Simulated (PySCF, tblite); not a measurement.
**C₅H₆BN: geometry, infrared bands and NMR shifts**

Wanted: the infrared bands and NMR shifts of C₅H₆BN (`C#C[B@@H-]1CCC#[N+]1`), by calculation.

Programs: tblite 0.8.0 and PySCF 2.14.0, with density-fitted response routines of our own. Each step states its level of theory. These are calculated values for one molecule in the gas phase, unless marked as measured. Atoms are numbered from 0 throughout.

## (1) The starting structure

13 atoms, charge 0, multiplicity 1; geometry from: force field or distance geometry start.

Bonds of the start (Å): C0–C1 1.19, C1–B2 1.56, B2–C3 1.68, C3–C4 1.58, C4–C5 1.41, C5–N6 1.13, N6–B2 1.47, C0–H7 1.06, B2–H8 1.19, C3–H9 1.12, C3–H10 1.10, C4–H11 1.11, C4–H12 1.11.

## (2) Geometry optimisation with GFN2-xTB

The job: settings as JSON, then the geometry in Å.

```
{"job": {"kind": "relax", "xc": "GFN2-xTB", "basis": "xTB"}, "charge": 0, "multiplicity": 1}
C     -3.515700     1.037400     1.268000
C     -2.340400     1.010200     1.063100
B     -0.798100     0.956400     0.823600
C     -0.343900    -0.462700     0.049000
C      0.616300    -1.178100     1.075300
C      0.478900    -0.139400     2.017100
N     -0.074900     0.848000     2.095700
H     -4.561800     1.075100     1.445300
H     -0.439700     1.916900     0.213300
H     -1.224800    -1.118300    -0.157400
H      0.187600    -0.241900    -0.891400
H      1.654800    -1.252300     0.690200
H      0.200700    -2.132700     1.460500
```

Started as:

```
OMP_NUM_THREADS=1 python probes_run.py task.json out
```

This one command runs all jobs of the session in turn.

Log:

```text
step      E/eV     max force
  0    -482.69798    6.481
  1    -482.76361    8.303
  2    -483.24666    2.621
  3    -483.25009    4.939
  4    -483.45964    1.407
  5    -483.51501    1.063
  6    -483.54943    1.388
  7    -483.57217    0.730
  8    -483.58841    0.398
  9    -483.60577    0.676
 10    -483.65451    1.044
 11    -483.72002    0.920
 12    -483.79552    1.564
 13    -483.76779    3.339
 14    -483.85635    3.293
 15    -483.91505    0.470
 16    -483.93134    0.268
 17    -483.95437    0.613
 18    -483.96409    0.536
 19    -483.98201    0.340
 20    -483.99757    0.367
 21    -484.01268    0.361
 22    -484.02196    0.257
 23    -484.02857    0.197
 24    -484.03433    0.255
 25    -484.04047    0.262
 26    -484.04577    0.210
 27    -484.04887    0.134
 28    -484.05031    0.090
 29    -484.05111    0.077
 30    -484.05172    0.071
 31    -484.05222    0.054
 32    -484.05267    0.057
 33    -484.05316    0.067
 34    -484.05369    0.080
 35    -484.05415    0.064
 36    -484.05449    0.041
 37    -484.05476    0.046
 38    -484.05506    0.051
 39    -484.05537    0.055
 40    -484.05559    0.048
 41    -484.05573    0.030
 42    -484.05584    0.028
 43    -484.05595    0.030
 44    -484.05604    0.023
 45    -484.05610    0.021
 46    -484.05614    0.022
 47    -484.05619    0.026
 48    -484.05626    0.028
 49    -484.05631    0.020
 50    -484.05635    0.016
 51    -484.05637    0.013
 52    -484.05640    0.014
 53    -484.05643    0.016
 54    -484.05646    0.020
 55    -484.05651    0.026
 56    -484.05661    0.043
 57    -484.05685    0.074
 58    -484.05755    0.135
 59    -484.05707    0.350
 60    -484.05965    0.189
 61    -484.06184    0.197
 62    -484.04991    0.542
 63    -484.06255    0.145
 64    -484.05980    0.908
 65    -484.07113    0.208
 66    -484.07746    0.231
 67    -484.07928    0.814
 68    -484.09018    0.230
 69    -484.09655    0.232
 70    -484.10013    1.056
 71    -484.11276    0.218
 72    -484.11902    0.217
 73    -484.12589    0.737
 74    -484.13151    0.382
 75    -484.13352    0.315
 76    -484.13837    0.647
 77    -484.14147    0.244
 78    -484.14411    0.189
 79    -484.14747    0.242
 80    -484.15027    0.319
 81    -484.15467    0.477
 82    -484.15859    0.295
 83    -484.16087    0.271
 84    -484.16162    0.143
 85    -484.16291    0.085
 86    -484.16356    0.119
 87    -484.16450    0.125
 88    -484.16548    0.059
 89    -484.16627    0.119
 90    -484.16672    0.067
 91    -484.16705    0.055
 92    -484.16736    0.049
 93    -484.16752    0.068
 94    -484.16769    0.038
 95    -484.16789    0.031
 96    -484.16807    0.057
 97    -484.16822    0.054
 98    -484.16836    0.062
 99    -484.16848    0.033
100    -484.16859    0.030
101    -484.16867    0.028
102    -484.16876    0.028
103    -484.16884    0.024
104    -484.16895    0.028
105    -484.16908    0.038
106    -484.16922    0.039
107    -484.16937    0.029
108    -484.16951    0.032
109    -484.16968    0.034
110    -484.16993    0.045
111    -484.17028    0.066
112    -484.17067    0.049
113    -484.17094    0.054
114    -484.17104    0.033
115    -484.17109    0.023
116    -484.17114    0.018
117    -484.17120    0.028
118    -484.17128    0.046
119    -484.17138    0.053
120    -484.17150    0.052
121    -484.17165    0.041
122    -484.17187    0.034
123    -484.17221    0.062
124    -484.17276    0.086
125    -484.17377    0.129
126    -484.17533    0.221
127    -484.17769    0.229
128    -484.18141    0.174
129    -484.18346    0.387
130    -484.18306    0.433
131    -484.18745    0.509
132    -484.18950    0.164
133    -484.19147    0.155
134    -484.19152    0.661
135    -484.19483    0.328
136    -484.19623    0.105
137    -484.19866    0.291
138    -484.19991    0.170
139    -484.20140    0.146
140    -484.20291    0.177
141    -484.20360    0.254
142    -484.20403    0.192
143    -484.20597    0.084
144    -484.20693    0.098
145    -484.20789    0.226
146    -484.20849    0.122
147    -484.20905    0.044
148    -484.20969    0.112
149    -484.20952    0.215
150    -484.21024    0.070
151    -484.21052    0.084
152    -484.21121    0.074
153    -484.21137    0.080
154    -484.21153    0.037
155    -484.21162    0.022
156    -484.21167    0.022
157    -484.21170    0.022
158    -484.21172    0.014
159    -484.21173    0.021
160    -484.21175    0.014
161    -484.21176    0.015
162    -484.21176    0.013
163    -484.21176    0.009
```

Relaxation path: (not every step is listed)

```tsv
step	energy from step 0 (eV)	largest force (eV/Å)
0	0.0000	6.4808
1	-0.0656	8.3031
2	-0.5487	2.6212
3	-0.5521	4.9392
4	-0.7617	1.4074
5	-0.8170	1.0629
6	-0.8514	1.3880
7	-0.8742	0.7297
8	-0.8904	0.3977
23	-1.3306	0.1972
38	-1.3571	0.0507
53	-1.3585	0.0155
68	-1.3922	0.2295
83	-1.4629	0.2710
98	-1.4704	0.0620
113	-1.4730	0.0539
128	-1.4834	0.1739
143	-1.5080	0.0842
158	-1.5137	0.0143
159	-1.5138	0.0215
160	-1.5138	0.0144
161	-1.5138	0.0149
162	-1.5138	0.0127
163	-1.5138	0.0091
```

Distances of close pairs at the start and the end, largest changes first:

```tsv
bond	before (Å)	after (Å)	change (Å)
B2–N6	1.467	3.809	+2.342
B2–C3	1.679	1.582	-0.098
C1–B2	1.562	1.501	-0.061
C3–C4	1.577	1.539	-0.038
C4–C5	1.409	1.440	+0.031
C3–H9	1.117	1.094	-0.023
B2–H8	1.193	1.172	-0.021
C4–H11	1.110	1.094	-0.016
```

The final coordinates are the input of the step that follows.

## (3) Vibrational analysis with GFN2-xTB

The job: settings as JSON, then the geometry in Å.

```
{"job": {"kind": "ir", "xc": "GFN2-xTB", "basis": "xTB"}, "charge": 0, "multiplicity": 1}
C     -3.825649     1.410461     0.472586
C     -2.643443     1.185741     0.555920
B     -1.172804     0.907620     0.663048
C     -0.665379    -0.576421     0.457856
C      0.804220    -0.830933     0.836091
C      1.009092    -0.608504     2.243902
N      1.151767    -0.435226     3.364974
H     -4.856091     1.610992     0.402259
H     -0.427942     1.790863     0.857883
H     -1.299626    -1.280026     1.005103
H     -0.793226    -0.835831    -0.598923
H      1.464405    -0.157560     0.282279
H      1.093677    -1.862460     0.609348
```

Log:

```text
mode    cm-1     km/mol
  1      28.6      2.13
  2      84.1      2.17
  3     128.4      2.10
  4     181.5      2.07
  5     260.6      2.50
  6     299.6      4.29
  7     381.2      3.71
  8     406.2      1.04
  9     511.4      2.79
 10     568.1      9.73
 11     655.8     18.87
 12     693.7      1.87
 13     796.3    147.57
 14     837.7     36.89
 15     928.1      2.88
 16     937.6      1.75
 17     977.3      2.94
 18    1062.0     15.03
 19    1105.3      7.44
 20    1127.4     56.03
 21    1168.7     44.95
 22    1298.3      6.09
 23    1309.3     21.38
 24    1432.1      4.32
 25    1446.9     17.16
 26    2193.7     48.04
 27    2414.0    196.04
 28    2631.8    103.85
 29    2935.7     26.78
 30    2941.1     22.51
 31    2963.4     12.09
 32    2972.7     37.10
 33    3361.1      0.11
```

The strongest bands and the atoms that carry them (share of the mass-weighted mode):

```tsv
cm⁻¹	km/mol	atoms
796	147.6	B2 23 %, H8 22 %, C3 19 %, H10 11 %
838	36.9	B2 27 %, H12 19 %, C4 15 %, C3 12 %
1127	56.0	H10 30 %, B2 29 %, H12 22 %
1169	45.0	H12 24 %, B2 23 %, H11 11 %
2194	48.0	C1 57 %, C0 33 %
2414	196.0	C5 60 %, N6 39 %
2632	103.8	H8 92 %
2973	37.1	H9 68 %, H11 17 %
```

The optimised geometry no longer has the bonds of the starting formula, so what follows describes that rearranged structure.

## (4) NMR shieldings: PBE0/pcSseg-1

The job, as its differences from that of step 3:

```diff
@@ -1,2 +1,2 @@
-{"job": {"kind": "ir", "xc": "GFN2-xTB", "basis": "xTB"}, "charge": 0, "multiplicity": 1}
+{"job": {"kind": "nmr", "xc": "PBE0", "basis": "pcSseg-1"}, "charge": 0, "multiplicity": 1}
 C     -3.825649     1.410461     0.472586
```

Level: GIAO PBE0/pcSseg-1 NMR shielding, non-relativistic, gas phase.

Log:

```text
coarse grid: 11304 points
cycle   1  E = -273.1752928408  dE =  8.141e-01  |g| = 5.121e-01  |ddm| = 3.286e+00
cycle   2  E = -273.0483950558  dE =  1.269e-01  |g| = 9.231e-01  |ddm| = 1.269e+00
cycle   3  E = -273.2372958386  dE = -1.889e-01  |g| = 1.701e-01  |ddm| = 7.675e-01
cycle   4  E = -273.2438305174  dE = -6.535e-03  |g| = 3.479e-02  |ddm| = 1.403e-01
cycle   5  E = -273.2440465816  dE = -2.161e-04  |g| = 1.712e-02  |ddm| = 3.801e-02
cycle   6  E = -273.2441083755  dE = -6.179e-05  |g| = 6.595e-03  |ddm| = 1.510e-02
cycle   7  E = -273.2441198675  dE = -1.149e-05  |g| = 1.195e-03  |ddm| = 5.166e-03
cycle   8  E = -273.2441202137  dE = -3.462e-07  |g| = 2.406e-04  |ddm| = 1.046e-03
final grid: 110472 points
cycle   9  E = -273.2849934681  dE = -3.196e-05  |g| = 5.920e-03  |ddm| = 2.886e-02
cycle  10  E = -273.2849933979  dE =  7.025e-08  |g| = 6.074e-03  |ddm| = 1.104e-02
cycle  11  E = -273.2850026515  dE = -9.254e-06  |g| = 9.540e-04  |ddm| = 5.148e-03
cycle  12  E = -273.2850028320  dE = -1.805e-07  |g| = 4.474e-04  |ddm| = 9.416e-04
cycle  13  E = -273.2850028794  dE = -4.743e-08  |g| = 1.034e-04  |ddm| = 3.368e-04
cycle  14  E = -273.2850028820  dE = -2.562e-09  |g| = 2.252e-05  |ddm| = 8.872e-05
cycle  15  E = -273.2850028821  dE = -9.095e-11  |g| = 1.368e-05  |ddm| = 2.498e-05
converged SCF energy = -273.2850028821

GIAO shielding tensors (ppm)
atom      isotropic    diamagn.    paramagn.     s11        s22        s33       span
  0 C       48.439     260.733    -212.294      1.741     22.883    120.694    118.953
  1 C       88.474     254.766    -166.292    -17.582    -13.915    296.919    314.502
  2 B       28.383     192.503    -164.120    -47.484      8.678    123.955    171.439
  3 C      154.389     252.155     -97.766    128.258    162.544    172.366     44.109
  4 C      170.541     246.439     -75.899    163.566    169.876    178.180     14.614
  5 C       60.918     259.468    -198.550    -59.326    -50.243    292.324    351.650
  6 N      -29.932     338.919    -368.851   -200.124   -190.740    301.068    501.192
  7 H       26.776      32.726      -5.950     24.786     25.306     30.237      5.452
  8 H       24.695      28.915      -4.220     20.125     25.718     28.243      8.118
  9 H       29.607      30.346      -0.739     24.982     30.237     33.601      8.619
 10 H       30.365      31.534      -1.169     24.920     30.091     36.083     11.162
 11 H       29.086      29.377      -0.290     24.860     27.625     34.773      9.913
 12 H       29.218      27.353       1.865     24.351     27.831     35.473     11.122
```

Run time: 33 s. Hardware: 1 thread of Arm Neoverse N1, shared host; peak memory 0.7 GiB.

The references, computed at this level on geometries of the same kind, shield at (ppm): ¹H TMS 31.72, ¹³C TMS 186.9, ¹⁵N NH3 267.7, ¹¹B BF3·OEt2 100.1. Their shielding less the atom's gives the shift. The references are single molecules in the gas phase, so shifts against H2O, NH3, PH3, H3PO4 or CFCl3 are not on the usual liquid scales and can be off by tens of ppm. Each atom is listed at this fixed geometry, with no averaging over motion; a spectrum would average atoms that exchange fast.

```tsv
atoms	σ (ppm)	δ (ppm)
C0	48.4	138.5
C5	60.9	126.0
C1	88.5	98.5
C3	154.4	32.5
C4	170.5	16.4
H8	24.70	7.02
H7	26.78	4.94
H11	29.09	2.63
H12	29.22	2.50
H9	29.61	2.11
H10	30.36	1.35
B2	28.4	71.7
N6	-29.9	297.7
```

The run also stored atomic charges by several schemes (e):

```tsv
atoms	Mulliken	IAO	Hirshfeld	ESP fit
C0	-0.22	-0.16	-0.06	-0.19
C1	-0.06	-0.13	-0.11	-0.39
B2	0.40	0.16	0.18	0.62
C3	-0.47	-0.39	-0.12	-0.25
C4	-0.18	-0.29	-0.04	-0.12
C5	0.04	0.14	0.09	0.33
N6	-0.25	-0.25	-0.23	-0.47
```

Mayer bond orders: C0–C1 2.47, C1–B2 1.08, B2–C3 0.95, C3–C4 1.03, C4–C5 1.01, C5–N6 3.05, N6–B2 0.00.


Orbitals, density, ELF and potential are computed afterwards from the orbital file.

Frontier orbitals at PBE0/pcSseg-1, with the share of their density that lies nearest to each atom:

```tsv
orbital	energy (eV)	lies on
HOMO	-8.25	C0 41 %; C1 31 %; H8 8 %
LUMO	-2.30	B2 44 %; C0 21 %; H8 10 %
```

ELF in a plane through or near 6 of the atoms.

Values, 10 rows by 14 columns:
```
0.00 0.00 0.00 0.00 0.00 0.00 0.00 0.00 0.00 0.00 0.00 0.00 0.00 0.00
0.00 0.00 0.00 0.00 0.19 0.13 0.00 0.00 0.00 0.00 0.00 0.00 0.00 0.00
0.00 0.00 0.00 0.12 0.72 0.58 0.06 0.00 0.00 0.01 0.01 0.00 0.00 0.00
0.00 0.00 0.00 0.21 0.72 0.79 0.09 0.05 0.15 0.49 0.52 0.11 0.00 0.00
0.00 0.00 0.00 0.10 0.63 0.64 0.05 0.32 0.83 0.62 0.58 0.91 0.41 0.00
0.00 0.00 0.00 0.01 0.35 0.30 0.71 0.85 0.58 0.69 0.36 0.97 0.67 0.00
0.00 0.00 0.00 0.05 0.99 0.78 0.61 0.72 0.03 0.48 0.52 0.13 0.01 0.00
0.00 0.00 0.00 0.00 0.58 0.05 0.77 0.97 0.01 0.01 0.02 0.00 0.00 0.00
0.00 0.00 0.00 0.00 0.00 0.00 0.03 0.08 0.00 0.00 0.00 0.00 0.00 0.00
0.00 0.00 0.00 0.00 0.00 0.00 0.00 0.00 0.00 0.00 0.00 0.00 0.00 0.00
```
The map spans 13.9 Å across and 9.1 Å up, centred on the molecule. Atoms in the plane (x, y in Å): C0 (3.4, 0.2), C1 (2.2, 0.2), C3 (-0.3, -0.7), C4 (-1.8, -0.3), C5 (-2.1, 0.9), H12 (-2.4, -1.1).

On the surface of density 0.002 e/bohr³ the electrostatic potential runs from -1.88 V near N6 to 1.71 V near H7.

## (5) Results

```
                                   quantity                                   value
  strongest single infrared mode (GFN2-xTB)                   2414 cm⁻¹, 196 km/mol
               zero-point energy (GFN2-xTB)                           58.7 kcal/mol
     ¹³C shifts against TMS (PBE0/pcSseg-1)      138.5, 126.0, 98.5, 32.5, 16.4 ppm
      ¹H shifts against TMS (PBE0/pcSseg-1)  7.02, 4.94, 2.63, 2.50, 2.11, 1.35 ppm
¹¹B shifts against BF3·OEt2 (PBE0/pcSseg-1)                                71.7 ppm
     ¹⁵N shifts against NH3 (PBE0/pcSseg-1)                               297.7 ppm
      surface potential, least and greatest                      -1.88 V and 1.71 V
```

What this shows: The optimisation took 163 steps and gained 1.514 eV; among the close pairs (by a distance rule), B2–N6 changed most, from 1.467 to 3.809 Å. No mode is imaginary among the 33: a minimum at this level. The strongest single mode, at 2414 cm⁻¹, moves mainly C5 and N6. GFN2-xTB is a fitted tight-binding method: band positions and strengths are rough. Its intensities can rank the bands wrongly. The structure rearranged or came apart on optimisation; the results belong to the end geometry, not to the formula as drawn. Shifts at one fixed geometry are not the observed spectrum, which averages over the motion. At PBE0/pcSseg-1: The widest tensor belongs to N6: span 501 ppm, with a paramagnetic part of -369 ppm. At PBE0/pcSseg-1, counted by nearest atom on the grid, the HOMO lies on C0 41 %; C1 31 %, the LUMO on B2 44 %; C0 21 %.
